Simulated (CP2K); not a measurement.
# SiN2H4Cl (SMILES N[Si](N)Cl) at MNDO

Aim: the vertical ionisation energy of SiN2H4Cl at MNDO, from 2 runs. 

Program for the calculation: CP2K 2026.2.

1 further run of the same task is left out (set aside as unsound or not needed).

## (1) The system as given

SiN2H4Cl has 8 atoms, charge 0, and is taken as a doublet. SMILES: `N[Si](N)Cl`. Geometry: relaxed at GFN2-xTB. This is one conformer, not always the lowest.

Bond lengths: N1–Si2 1.729 Å, Si2–N3 1.720 Å, Si2–Cl4 2.063 Å, N1–H5 1.007 Å, N1–H6 1.007 Å, N3–H7 1.012 Å, N3–H8 1.007 Å. Angles: N1–Si2–N3 104.1°, N1–Si2–Cl4 104.5°, N3–Si2–Cl4 115.9°, Si2–N1–H5 118.9°, Si2–N1–H6 118.0°, Si2–N3–H7 117.9°, Si2–N3–H8 119.4°, H5–N1–H6 110.7°, H7–N3–H8 110.5°.

## (2) Energy and gradient at MNDO

The input, calc.inp:

```
&GLOBAL
  PROJECT_NAME calc
  RUN_TYPE ENERGY_FORCE
  PRINT_LEVEL MEDIUM
&END GLOBAL

&FORCE_EVAL
  METHOD QUICKSTEP
  &DFT
    MULTIPLICITY 2
    SPIN_POLARIZED T
    ! Quickstep
    &QS
      METHOD MNDO
      EPS_DEFAULT 1.0E-10
      &SE
        &COULOMB
          CUTOFF [angstrom] 50
          RC_RANGE [angstrom] 0
        &END COULOMB
        &EXCHANGE
          CUTOFF [angstrom] 50
          RC_RANGE [angstrom] 0
        &END EXCHANGE
      &END SE
    &END QS
    ! isolated system
    &POISSON
      PERIODIC NONE
      POISSON_SOLVER ANALYTIC
    &END POISSON
    &SCF
      SCF_GUESS ATOMIC
      EPS_SCF 1.0E-06
      MAX_SCF 150
      ADDED_MOS 8
      &DIAGONALIZATION
        ALGORITHM STANDARD
      &END DIAGONALIZATION
      &MIXING
        METHOD DIRECT_P_MIXING
        ALPHA 0.4
      &END MIXING
    &END SCF
    ! extra output
    &PRINT
      &MOMENTS
        PERIODIC F
        REFERENCE COM
        MAX_MOMENT 1
      &END MOMENTS
      &MO ON
        ENERGIES T
        OCCUPATION_NUMBERS T
        NDIGITS 6
        &EACH
          QS_SCF 0
        &END EACH
        ADD_LAST NUMERIC
      &END MO
      &HIRSHFELD OFF
      &END HIRSHFELD
    &END PRINT
  &END DFT
  &SUBSYS
    ! box in angstrom
    &CELL
      ABC 14.6 15.7 15.1
      PERIODIC NONE
    &END CELL
    &COORD
      N     -0.406300     1.289950    -0.263090
      Si    -0.665510    -0.402880    -0.024650
      N      0.717730    -0.917970     0.859000
      Cl    -0.854600    -1.169460    -1.931070
      H     -1.004610     1.788690    -0.901780
      H     -0.199260     1.854870     0.544130
      H      1.621170    -0.562920     0.572660
      H      0.791390    -1.880290     1.144800
    &END COORD
    &TOPOLOGY
      &CENTER_COORDINATES
      &END CENTER_COORDINATES
    &END TOPOLOGY
  &END SUBSYS
  &PRINT
    &FORCES ON
    &END FORCES
  &END PRINT
&END FORCE_EVAL
```

Launch:

```bash
$ OMP_NUM_THREADS=1 cp2k.psmp -i calc.inp > calc.out 2>&1
```

The log of the run (excerpt; [...] marks lines left out):

```text
CP2K| version string:                                       CP2K version 2026.2
[...]
 GLOBAL| Method name                                                        CP2K
[...]
 GLOBAL| Run type                                                   ENERGY_FORCE
[...]
 *** WARNING in qs_environment.F:2210 :: More added MOs requested than     ***
 *** available. The full set of unoccupied MOs will be used. Use           ***
 *** 'ADDED_MOS -1' to always use all available MOs and to get rid of this ***
[...]
                             - Atoms:                                          8
[...]
                             - Spherical basis functions:                     20
[...]
 Number of electrons:                                                         13
[...]
     1 P_Mix/Diag. 0.40E+00    0.0     0.42429372       -28.3854811043 -2.84E+01
[...]
    20 DIIS/Diag.  0.16E-06    0.0     0.00000070       -33.6518927532 -7.83E-12
  *** SCF run converged in    20 steps ***
  Core-core repulsion energy [eV]:                           1409.42924436493763
  Core Hamiltonian energy [eV]:                             -1529.73544289580650
  Two-electron integral energy [eV]:                        -1590.81674535495313
  Electronic energy [eV]:                                   -2325.14381557328306
  Total energy [eV]:                                         -915.71457120834532
  Atomic reference energy [eV]:                               913.50966747032578
  Heat of formation [kcal/mol]:                               -50.84629214387402
[...]
 SE_DIPOLE| Moment [Debye]          0.70288680      -0.76115048      -3.03175293
 SE_DIPOLE| Derivative [a.u.]       0.00000000       0.00000000       0.00000000
 ENERGY| Total FORCE_EVAL ( QS ) energy [hartree]            -33.651892753249754
 FORCES| Atomic forces [hartree/bohr]
 FORCES|   Atom     x               y               z               |f|
 FORCES|      1 -1.72064429E-02 -1.94076898E-03  1.09621434E-02   2.04938247E-02
 FORCES|      2  2.53290906E-02  2.27499062E-02  8.37419492E-03   3.50606361E-02
 FORCES|      3 -2.38547406E-04 -8.71143057E-03 -7.98654588E-03   1.18207801E-02
 FORCES|      4 -4.71879238E-03 -1.11623748E-02 -1.20566410E-02   1.70946835E-02
 FORCES|      5  9.97759907E-03 -3.85276761E-03  1.02268404E-02   1.47981271E-02
 FORCES|      6 -1.94425806E-03 -3.04964429E-03 -1.39254201E-02   1.43874179E-02
 FORCES|      7 -1.31339952E-02 -8.19899808E-03  8.33612807E-03   1.75845509E-02
 FORCES|      8  1.93534627E-03  1.41660781E-02 -3.93069985E-03   1.48281400E-02
 FORCES| Sum     3.33066907E-16 -7.56339436E-16 -4.02455846E-16
 FORCES| Total atomic force                                       9.19213585E-16
[...]
```

It took 0.24 s on 1 thread of Arm Neoverse V2, shared host.

## (3) The singlet cation, same level

The input, run.inp:

```
&GLOBAL
   PROJECT_NAME run
   RUN_TYPE ENERGY_FORCE
   PRINT_LEVEL MEDIUM
&END GLOBAL

&FORCE_EVAL
   METHOD QS
   &DFT
      CHARGE 1
      MULTIPLICITY 1
      &QS
         METHOD MNDO
         EPS_DEFAULT 1.0E-10
         &SE
            &COULOMB
               CUTOFF [angstrom] 50
               RC_RANGE [angstrom] 0
            &END COULOMB
            &EXCHANGE
               CUTOFF [angstrom] 50
               RC_RANGE [angstrom] 0
            &END EXCHANGE
         &END SE
      &END QS
      &POISSON
         PERIODIC NONE
         POISSON_SOLVER ANALYTIC
      &END POISSON
      &SCF
         SCF_GUESS ATOMIC
         EPS_SCF 1.0E-06
         MAX_SCF 80
         ADDED_MOS 2
         &DIAGONALIZATION
            ALGORITHM STANDARD
         &END DIAGONALIZATION
         &MIXING
            METHOD DIRECT_P_MIXING
            ALPHA 0.4
         &END MIXING
      &END SCF
      &PRINT
         &MOMENTS
            PERIODIC F
            REFERENCE COM
            MAX_MOMENT 1
         &END MOMENTS
         &MO ON
            ENERGIES T
            OCCUPATION_NUMBERS T
            NDIGITS 6
            &EACH
               QS_SCF 0
            &END EACH
            ADD_LAST NUMERIC
         &END MO
         &HIRSHFELD OFF
         &END HIRSHFELD
      &END PRINT
   &END DFT
   &SUBSYS
      &CELL
         ABC [angstrom] 14.6 15.7 15.1
         PERIODIC NONE
      &END CELL
      &COORD
         N     -0.406300     1.289950    -0.263090
         Si    -0.665510    -0.402880    -0.024650
         N      0.717730    -0.917970     0.859000
         Cl    -0.854600    -1.169460    -1.931070
         H     -1.004610     1.788690    -0.901780
         H     -0.199260     1.854870     0.544130
         H      1.621170    -0.562920     0.572660
         H      0.791390    -1.880290     1.144800
      &END COORD
      &TOPOLOGY
         &CENTER_COORDINATES
         &END CENTER_COORDINATES
      &END TOPOLOGY
   &END SUBSYS
   &PRINT
      &FORCES ON
      &END FORCES
   &END PRINT
&END FORCE_EVAL
```

Launch:

```bash
$ OMP_NUM_THREADS=1 cp2k.psmp -i run.inp -o run.out
```

The log of the run (excerpt; [...] marks lines left out):

```text
CP2K| version string:                                       CP2K version 2026.2
[...]
 GLOBAL| Method name                                                        CP2K
[...]
 GLOBAL| Run type                                                   ENERGY_FORCE
[...]
                             - Atoms:                                          8
[...]
                             - Spherical basis functions:                     20
[...]
 Number of electrons:                                                         24
[...]
     1 P_Mix/Diag. 0.40E+00    0.0     0.82331844       -27.9028637305 -2.79E+01
[...]
    19 DIIS/Diag.  0.31E-06    0.0     0.00000057       -33.3388063967 -6.86E-12
  *** SCF run converged in    19 steps ***
  Core-core repulsion energy [eV]:                           1409.42924436493763
  Core Hamiltonian energy [eV]:                             -1490.01078027282415
  Two-electron integral energy [eV]:                        -1653.22704454332734
  Electronic energy [eV]:                                   -2316.62430254448782
  Total energy [eV]:                                         -907.19505817955030
  Atomic reference energy [eV]:                               913.50966747032578
  Heat of formation [kcal/mol]:                               145.61836112699891
[...]
 ENERGY| Total FORCE_EVAL ( QS ) energy [hartree]            -33.338806396683850
 FORCES| Atomic forces [hartree/bohr]
 FORCES|   Atom     x               y               z               |f|
 FORCES|      1 -4.07959393E-02 -2.66801543E-02  2.36952584E-02   5.41996731E-02
 FORCES|      2  7.66687737E-02  4.16203977E-02 -1.93713044E-02   8.93622169E-02
 FORCES|      3 -2.62134878E-02 -1.68541063E-02 -1.47726808E-02   3.44882579E-02
 FORCES|      4 -1.50051458E-02 -1.01663743E-02  5.59455163E-03   1.89686207E-02
 FORCES|      5  1.03447192E-02  8.32128998E-04  4.04073995E-03   1.11370209E-02
 FORCES|      6  3.47580678E-03  1.50283299E-03 -1.11531406E-02   1.17784670E-02
 FORCES|      7 -1.12403771E-02 -2.57138093E-03  1.09422837E-02   1.58962779E-02
 FORCES|      8  2.76565019E-03  1.23166561E-02  1.02429208E-03   1.26648337E-02
 FORCES| Sum     4.16333634E-17  1.38777878E-17  7.63278329E-17
 FORCES| Total atomic force                                       8.80446933E-17
[...]
```

It took 0.22 s on 1 thread of Arm Neoverse V2, shared host.

## (4) Results

At MNDO:

```
                                                   quantity           value
                             doublet SiN2H4Cl: total energy    -33.65189 Eh
                            doublet SiN2H4Cl: dipole moment          3.20 D
       doublet SiN2H4Cl: HOMO energy (highest over α and β)        -8.80 eV
        doublet SiN2H4Cl: LUMO energy (lowest over α and β)        -0.70 eV
doublet SiN2H4Cl: heat of formation at this unrelaxed shape  -50.8 kcal/mol
                 doublet SiN2H4Cl: largest force on an atom      1.803 eV/Å
                               singlet cation: total energy    -33.33881 Eh
                                singlet cation: HOMO energy       -15.95 eV
                                singlet cation: LUMO energy        -8.20 eV
                              singlet cation: HOMO–LUMO gap         7.75 eV
  singlet cation: heat of formation at this unrelaxed shape  145.6 kcal/mol
                   singlet cation: largest force on an atom      4.595 eV/Å
         vertical ionisation energy (to the singlet cation)        8.520 eV
```

In words: The vertical ionisation energy comes to 8.52 eV (822 kJ/mol). The largest force (doublet SiN2H4Cl) is 1.80 eV/Å: the shape isn't a stationary point for this species at this level. Only the singlet of the ionised species was computed; a triplet could lie lower.
